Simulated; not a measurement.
# Y2Au: candidate structures

2 trial structures of Y2Au are relaxed, then compared.

Program: an electronic-structure code. Level of theory: DFT PBE, scalar-relativistic, plane waves, PAW. These are calculated values, not measurements.

1 further run of the same task is left out (it didn't finish).

### 1 The starting structure

Symmetry: I4/mcm, No. 140, tetragonal system. The conventional cell has a = 7.234 Å, b = 7.234 Å, c = 6.022 Å, α = 90.00°, β = 90.00°, γ = 90.00°. Around Y (site symmetry m2m) lie 4 Au at 3.09 Å and 3 Y at 3.42 to 3.46 Å. Around Au (site symmetry 422) lie 2 Au at 3.01 Å and 8 Y at 3.09 Å.

Coordinates:

```
Y Au
1.0
    -3.61702    3.61702    3.01082
     3.61702   -3.61702    3.01082
     3.61702    3.61702   -3.01082
Y Au
4 2
Cartesian
  1.2081 4.8251 0.0000
  2.4089 1.2081 0.0000
  2.4089 -1.2081 3.0108
  1.2081 2.4089 3.0108
  0.0000 0.0000 1.5054
  0.0000 0.0000 4.5162
```

This is candidate A: Cr2B type (I4/mcm, No. 140).

### 2 A first look at the start (candidate A)

Contents of input.yaml:

```yaml
crystal:
  lattice:
    - [-3.6170246986, 3.6170246986, 3.0108155446]
    - [3.6170246986, -3.6170246986, 3.0108155446]
    - [3.6170246986, 3.6170246986, -3.0108155446]
  atoms:
    - { symbol: "Y", position: [0.667, 0.167, 0.834] }
    - { symbol: "Y", position: [0.167, 0.333, 0.5] }
    - { symbol: "Y", position: [0.333, 0.833, 0.166] }
    - { symbol: "Y", position: [0.833, 0.667, 0.5] }
    - { symbol: Au, position: [0.25, 0.25, 0.0] }
    - { symbol: Au, position: [0.75, 0.75, 0.0] }
basis:
  ecutwfc: 420
kpoints:
  mp_grid: { grid: [4, 4, 4] }
hamiltonian:
  xc: pbe
scf:
  occupations: { method: gaussian, width: 0.1 }
  lower_state_search: "off"
output:
  forces: true
  stress: true
  eigenvalues: true
```

Launch:

```console
dft run input.yaml --threads 1 --pin off --max-ram 2560MiB --backend cpu --events-out ev --progress --plain --runs-dir out
```

What it wrote (excerpt; [...] marks lines left out):

```text
[...]
SCF converged after 7 iterations
Free energy (F): -41696.555447 eV
[...]
E sigma→0 (E₀):  -41696.525074 eV
Entropy (-TS):   -0.060746 eV (-10.124 meV/atom)
Fermi energy:    12.521956 eV
[...]
--- Forces (eV/Å), atoms counted from 1 ---
  atom   1  Y      0.08003103     0.08003103    -0.00000000
  atom   2  Y     -0.08003103     0.08003103     0.00000000
  atom   3  Y     -0.08003103    -0.08003103     0.00000000
  atom   4  Y      0.08003103    -0.08003103    -0.00000000
  atom   5  Au    -0.00000000     0.00000000     0.00000000
  atom   6  Au    -0.00000000     0.00000000     0.00000000
[...]
--- Stress (GPa, compression-positive) ---
        0.547770       0.000000       0.000000
        0.000000       0.547770       0.000000
        0.000000      -0.000000       4.734310
  P = ⅓ Tr σ = 1.9433 GPa (19.433 kbar)
--- Band table (eV; the first three rows and the last of 13) ---
[...]
```

Wall time 7.8 s (1 thread of Arm Neoverse V1, shared host); peak memory 0.41 GiB.

From the probe: pressure 1.9 GPa, largest force 0.11 eV/Å, gap on this mesh none (metal). By this gap the next run takes a mesh of 8×8×8.

[end of part 1 of 4]
